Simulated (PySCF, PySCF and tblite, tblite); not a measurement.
# C₃H₄B₂Cl₂F₂: a path driven as rotation about a bond, and NMR exchange, part 2 of 2

PySCF and tblite. Atoms count from 0. Earlier steps stand in the parts before.

### Step 8. Shieldings, saddle of leg 1: PBE0/pcSseg-1

Job settings and geometry (Å):

```
{"job": {"kind": "nmr", "xc": "PBE0", "basis": "pcSseg-1", "pop": false}, "charge": 0, "multiplicity": 1}
C     -1.776059    -0.444288     0.827839
C     -0.434533    -0.784210     0.297183
C      0.499127     0.037886    -0.223796
B      1.865123    -0.583026    -0.732750
F      2.050838    -0.987325    -1.971292
F      2.906930    -0.762020     0.051419
B      0.440841     1.581802    -0.408662
Cl    -0.830428     2.640413     0.034063
Cl     1.843926     2.302221    -1.138874
H     -2.526336    -1.039883     0.308193
H     -2.014039     0.607253     0.726770
H     -1.821691    -0.724946     1.880329
H     -0.203699    -1.843877     0.349579
```

Log:

```text
coarse grid: 13336 points
cycle   1  E = -1285.7969358418  dE =  1.199e+00  |g| = 6.796e-01  |ddm| = 3.368e+00
cycle   2  E = -1285.7524573823  dE =  4.448e-02  |g| = 9.085e-01  |ddm| = 9.077e-01
cycle   3  E = -1285.8818758991  dE = -1.294e-01  |g| = 6.945e-02  |ddm| = 4.880e-01
cycle   4  E = -1285.8827509416  dE = -8.750e-04  |g| = 3.118e-02  |ddm| = 7.887e-02
cycle   5  E = -1285.8829393247  dE = -1.884e-04  |g| = 1.183e-02  |ddm| = 2.970e-02
cycle   6  E = -1285.8829714861  dE = -3.216e-05  |g| = 2.954e-03  |ddm| = 1.120e-02
cycle   7  E = -1285.8829737280  dE = -2.242e-06  |g| = 9.901e-04  |ddm| = 3.785e-03
final grid: 124232 points
cycle   8  E = -1285.9397101967  dE = -6.784e-05  |g| = 7.086e-03  |ddm| = 2.349e-02
cycle   9  E = -1285.9397058180  dE =  4.379e-06  |g| = 7.751e-03  |ddm| = 1.250e-02
cycle  10  E = -1285.9397210928  dE = -1.527e-05  |g| = 1.456e-03  |ddm| = 7.633e-03
cycle  11  E = -1285.9397215482  dE = -4.554e-07  |g| = 5.456e-04  |ddm| = 1.629e-03
cycle  12  E = -1285.9397216212  dE = -7.298e-08  |g| = 9.540e-05  |ddm| = 4.880e-04
cycle  13  E = -1285.9397216231  dE = -1.899e-09  |g| = 3.225e-05  |ddm| = 1.206e-04
cycle  14  E = -1285.9397216233  dE = -2.528e-10  |g| = 7.059e-06  |ddm| = 3.225e-05
converged SCF energy = -1285.9397216233

GIAO shielding tensors (ppm)
atom      isotropic    diamagn.    paramagn.     s11        s22        s33       span
  0 C      164.914     249.356     -84.442    140.063    175.089    179.589     39.526
  1 C       12.104     255.209    -243.106   -113.860     -8.809    158.980    272.840
  2 C       46.142     265.518    -219.376    -47.557     30.374    155.608    203.165
  3 B       75.417     193.736    -118.319     55.967     82.194     88.090     32.123
  4 F      237.621     467.254    -229.633     70.930    280.320    361.613    290.683
  5 F      238.177     467.416    -229.239     71.207    281.522    361.801    290.594
  6 B       48.813     189.626    -140.813     21.306     35.946     89.187     67.880
  7 Cl     691.683    1148.056    -456.373    452.026    728.130    894.895    442.869
  8 Cl     646.595    1147.131    -500.537    406.091    719.259    814.434    408.343
  9 H       29.839      28.432       1.407     26.439     27.297     35.780      9.341
 10 H       27.630      30.746      -3.116     20.316     27.566     35.008     14.692
 11 H       29.829      28.459       1.370     26.622     27.114     35.752      9.130
 12 H       24.456      32.429      -7.972     21.764     21.930     29.674      7.910
```

It took 24 s on 1 thread of Arm Neoverse V1, shared host; peak memory 0.82 GiB.

This run: HOMO -8.37 eV, LUMO -2.33 eV; dipole 3.24 D.

### Step 9. Barriers, rates and exchange

Job settings and geometry (Å):

```
{"job": {"smiles": "C/C=C(/B(F)F)B(Cl)Cl", "charge": 0, "mult": 1, "motion": "rotation", "what": "aryl or vinyl borane", "atoms": [3, 2], "drives": [{"terms": [["t", [4, 3, 2, 1], 0.25], ["t", [4, 3, 2, 6], 0.25], ["t", [5, 3, 2, 1], 0.25], ["t", [5, 3, 2, 6], 0.25]], "by": 180, "n": 12}], "study": "path", "level": {"kind": "nmr", "xc": "PBE0", "basis": "pcSseg-1"}, "fields": [80, 400, 700], "first": 3, "seed": 499, "kind": "path"}, "charge": 0, "multiplicity": 1}
C     -1.810905    -0.405490     0.553886
C     -0.430933    -0.795938     0.183637
C      0.575005     0.028876    -0.176540
B      1.928302    -0.631307    -0.579949
F      2.097953    -1.940792    -0.595958
F      3.007481     0.050038    -0.910305
B      0.473206     1.596589    -0.205937
Cl     0.010285     2.488989     1.190165
Cl     0.897218     2.462361    -1.624230
H     -2.518715    -0.903974    -0.108092
H     -1.963583     0.667590     0.503023
H     -2.023230    -0.752130     1.565186
H     -0.246469    -1.864327     0.187388
```

Log:

```text
stationary points (kcal/mol above the start)
  n  kind          group   xTB      DFT    lowest mode
  0  minimum      C1       0.00     0.00      23.0
  1  saddle       C1       3.41     4.76     -28.6
  2  minimum      C1      -0.00     0.00      23.0

GFN2-xTB energies: T/K, barrier G, reaction G (kcal/mol), k forward, k back (1/s)
 150.00     3.33    -0.00   4.45e+07   4.44e+07
 200.00     3.42    -0.00   7.71e+08   7.69e+08
 250.00     3.52    -0.00   4.36e+09   4.35e+09
 298.15     3.63    -0.00   1.35e+10   1.34e+10
 350.00     3.77    -0.00   3.24e+10   3.23e+10
 400.00     3.91    -0.00   6.11e+10    6.1e+10
 500.00     4.21    -0.00    1.5e+11    1.5e+11

PBE0/pcSseg-1 + D3(BJ) energies: T/K, barrier G, reaction G (kcal/mol), k forward, k back (1/s)
 150.00     4.68    -0.00   4.77e+05   4.75e+05
 200.00     4.77    -0.00   2.57e+07   2.56e+07
 250.00     4.87    -0.00   2.86e+08   2.86e+08
 298.15     4.99    -0.00   1.38e+09   1.37e+09
 350.00     5.12    -0.00   4.63e+09   4.62e+09
 400.00     5.26    -0.00   1.12e+10   1.11e+10
 500.00     5.56    -0.00   3.85e+10   3.84e+10
```

Barriers by level (kcal/mol; entropies in cal/(mol K)). Zero-point and thermal terms come from xTB in every row. ΔG‡ leaves symmetry out; the rate counts one path; effective ΔG‡, where given, is the barrier that would give that rate by Eyring's equation alone:

```csv
level,ΔE‡,with zero-point,ΔH‡,ΔS‡,ΔG‡ (298 K),ΔE of reaction,k at 298 K (1/s),effective ΔG‡
GFN2-xTB,3.41,3.19,2.77,-2.9,3.63,0.00,1.4e+10,3.63
PBE0/pcSseg-1 + D3(BJ),4.76,4.54,4.12,-2.9,4.99,0.00,1.4e+09,4.99
```

Sites that the driver pairs across this motion, and where their lines would merge (no couplings; faster rotations or exchange between molecules can average them sooner):

```csv
nucleus,sites: shielding (ppm),proton frequency (MHz),spread (Hz),coalescence (K),lines at 298 K
19F,F4: 264.3; F5: 254.2,80,756,110,1
19F,F4: 264.3; F5: 254.2,400,3781,120,1
19F,F4: 264.3; F5: 254.2,700,6616,123,1
```

### Step 10. Shieldings, start: PBE0/pcSseg-1

Job settings and geometry (Å):

```
{"job": {"kind": "nmr", "xc": "PBE0", "basis": "pcSseg-1", "scf": {"max_cycle": 5}, "pop": false}, "charge": 0, "multiplicity": 1}
C     -1.810905    -0.405490     0.553886
C     -0.430933    -0.795938     0.183637
C      0.575005     0.028876    -0.176540
B      1.928302    -0.631307    -0.579949
F      2.097953    -1.940792    -0.595958
F      3.007481     0.050038    -0.910305
B      0.473206     1.596589    -0.205937
Cl     0.010285     2.488989     1.190165
Cl     0.897218     2.462361    -1.624230
H     -2.518715    -0.903974    -0.108092
H     -1.963583     0.667590     0.503023
H     -2.023230    -0.752130     1.565186
H     -0.246469    -1.864327     0.187388
```

Log:

```text
final grid: 124232 points
cycle   1  E = -1285.8630938210  dE =  1.190e+00  |g| = 6.727e-01  |ddm| = 3.327e+00
cycle   2  E = -1285.8208746921  dE =  4.222e-02  |g| = 8.946e-01  |ddm| = 9.604e-01
cycle   3  E = -1285.9461206898  dE = -1.252e-01  |g| = 7.141e-02  |ddm| = 5.264e-01
cycle   4  E = -1285.9470871102  dE = -9.664e-04  |g| = 3.002e-02  |ddm| = 8.060e-02
cycle   5  E = -1285.9472729403  dE = -1.858e-04  |g| = 9.733e-03  |ddm| = 2.795e-02
SCF not converged, last energy = -1285.9472729403
```

Run time: 7.7 s. Hardware: 1 thread of Arm Neoverse V1, shared host; peak memory 0.72 GiB.

Why it failed: The cap of 5 cycles ended the SCF at a gradient of 9.7e-03. Cure: raise the cap. Numbers from the part that failed are no properties of the molecule.

### Step 11. Single-point energy, saddle of leg 1: PBE0/pcSseg-1

Job settings and geometry (Å):

```
{"job": {"kind": "sp", "xc": "PBE0", "basis": "pcSseg-1", "scf": {"max_cycle": 5}, "pop": false}, "charge": 0, "multiplicity": 1}
C     -1.776059    -0.444288     0.827839
C     -0.434533    -0.784210     0.297183
C      0.499127     0.037886    -0.223796
B      1.865123    -0.583026    -0.732750
F      2.050838    -0.987325    -1.971292
F      2.906930    -0.762020     0.051419
B      0.440841     1.581802    -0.408662
Cl    -0.830428     2.640413     0.034063
Cl     1.843926     2.302221    -1.138874
H     -2.526336    -1.039883     0.308193
H     -2.014039     0.607253     0.726770
H     -1.821691    -0.724946     1.880329
H     -0.203699    -1.843877     0.349579
```

Log:

```text
final grid: 124232 points
cycle   1  E = -1285.8541170670  dE =  1.198e+00  |g| = 6.778e-01  |ddm| = 3.365e+00
cycle   2  E = -1285.8090851752  dE =  4.503e-02  |g| = 9.098e-01  |ddm| = 9.081e-01
cycle   3  E = -1285.9386114020  dE = -1.295e-01  |g| = 6.970e-02  |ddm| = 4.891e-01
cycle   4  E = -1285.9394952572  dE = -8.839e-04  |g| = 3.133e-02  |ddm| = 7.945e-02
cycle   5  E = -1285.9396863895  dE = -1.911e-04  |g| = 1.189e-02  |ddm| = 2.997e-02
SCF not converged, last energy = -1285.9396863895
```

It took 7.7 s on 1 thread of Arm Neoverse V1, shared host; peak memory 0.71 GiB.

**What went wrong.** The cap of 5 cycles ended the SCF at a gradient of 1.2e-02. Cure: raise the cap. Numbers from the part that failed are no properties of the molecule.

### Step 12. Second level: PBE0/pcSseg-1 + D3(BJ)

Job settings and geometry (Å):

```
{"job": {"smiles": "C/C=C(/B(F)F)B(Cl)Cl", "charge": 0, "mult": 1, "motion": "rotation", "what": "aryl or vinyl borane", "atoms": [3, 2], "drives": [{"terms": [["t", [4, 3, 2, 1], 0.25], ["t", [4, 3, 2, 6], 0.25], ["t", [5, 3, 2, 1], 0.25], ["t", [5, 3, 2, 6], 0.25]], "by": 180, "n": 12}], "study": "path", "level": {"kind": "nmr", "xc": "PBE0", "basis": "pcSseg-1", "bad": "too few SCF cycles", "scf": {"max_cycle": 5}}, "fields": [80, 400, 700], "first": 3, "seed": 499, "kind": "pathvar"}, "charge": 0, "multiplicity": 1}
C     -1.810905    -0.405490     0.553886
C     -0.430933    -0.795938     0.183637
C      0.575005     0.028876    -0.176540
B      1.928302    -0.631307    -0.579949
F      2.097953    -1.940792    -0.595958
F      3.007481     0.050038    -0.910305
B      0.473206     1.596589    -0.205937
Cl     0.010285     2.488989     1.190165
Cl     0.897218     2.462361    -1.624230
H     -2.518715    -0.903974    -0.108092
H     -1.963583     0.667590     0.503023
H     -2.023230    -0.752130     1.565186
H     -0.246469    -1.864327     0.187388
```

Log:

```text
stationary points (kcal/mol above the start)
  n  kind          group   xTB      DFT    lowest mode
  0  minimum      C1       0.00     0.00      23.0
  1  saddle       C1       3.41     4.77     -28.6
  2  minimum      C1      -0.00     0.00      23.0

GFN2-xTB energies: T/K, barrier G, reaction G (kcal/mol), k forward, k back (1/s)
 150.00     3.33    -0.00   4.45e+07   4.44e+07
 200.00     3.42    -0.00   7.71e+08   7.69e+08
 250.00     3.52    -0.00   4.36e+09   4.35e+09
 298.15     3.63    -0.00   1.35e+10   1.34e+10
 350.00     3.77    -0.00   3.24e+10   3.23e+10
 400.00     3.91    -0.00   6.11e+10    6.1e+10
 500.00     4.21    -0.00    1.5e+11    1.5e+11

PBE0/pcSseg-1 + D3(BJ) energies: T/K, barrier G, reaction G (kcal/mol), k forward, k back (1/s)
 150.00     4.69    -0.00   4.65e+05   4.64e+05
 200.00     4.78    -0.00   2.52e+07   2.51e+07
 250.00     4.88    -0.00   2.82e+08   2.81e+08
 298.15     4.99    -0.00   1.36e+09   1.35e+09
 350.00     5.13    -0.00   4.58e+09   4.57e+09
 400.00     5.27    -0.00    1.1e+10    1.1e+10
 500.00     5.57    -0.00   3.82e+10   3.82e+10
```

This level is unsound on purpose: too few SCF cycles. Its values are not to be used.

The study is incomplete (a stage failed or time ran out), so no barrier is given.

### Step 13. Summary of results

What follows sums up all 2 parts.

```
                               quantity                              value
       barrier (PBE0/pcSseg-1 + D3(BJ))   ΔE‡ 4.8, ΔG‡(298 K) 5.0 kcal/mol
                     barrier (GFN2-xTB)                   ΔE‡ 3.4 kcal/mol
                          rate at 298 K                        1.4e+09 s⁻¹
                        end of the path  the start, renumbered or mirrored
                  coalescence of 19F F4                   123 K at 700 MHz
stages that failed or stayed incomplete                                  3
```

What this shows: The barrier is 4.8 kcal/mol at the DFT level (xTB: 3.4); with thermal terms and the count of paths the DFT value gives a rate of 1.4e+09 s⁻¹ at 298 K. An error of 1.4 kcal/mol changes that rate tenfold. The 19F lines of F4 and its partners, 6616 Hz apart at 700 MHz, merge at 123 K, so by this path alone the exchange at 298 K is fast for them; other paths were not followed. It was not proven that each saddle links the two ends.
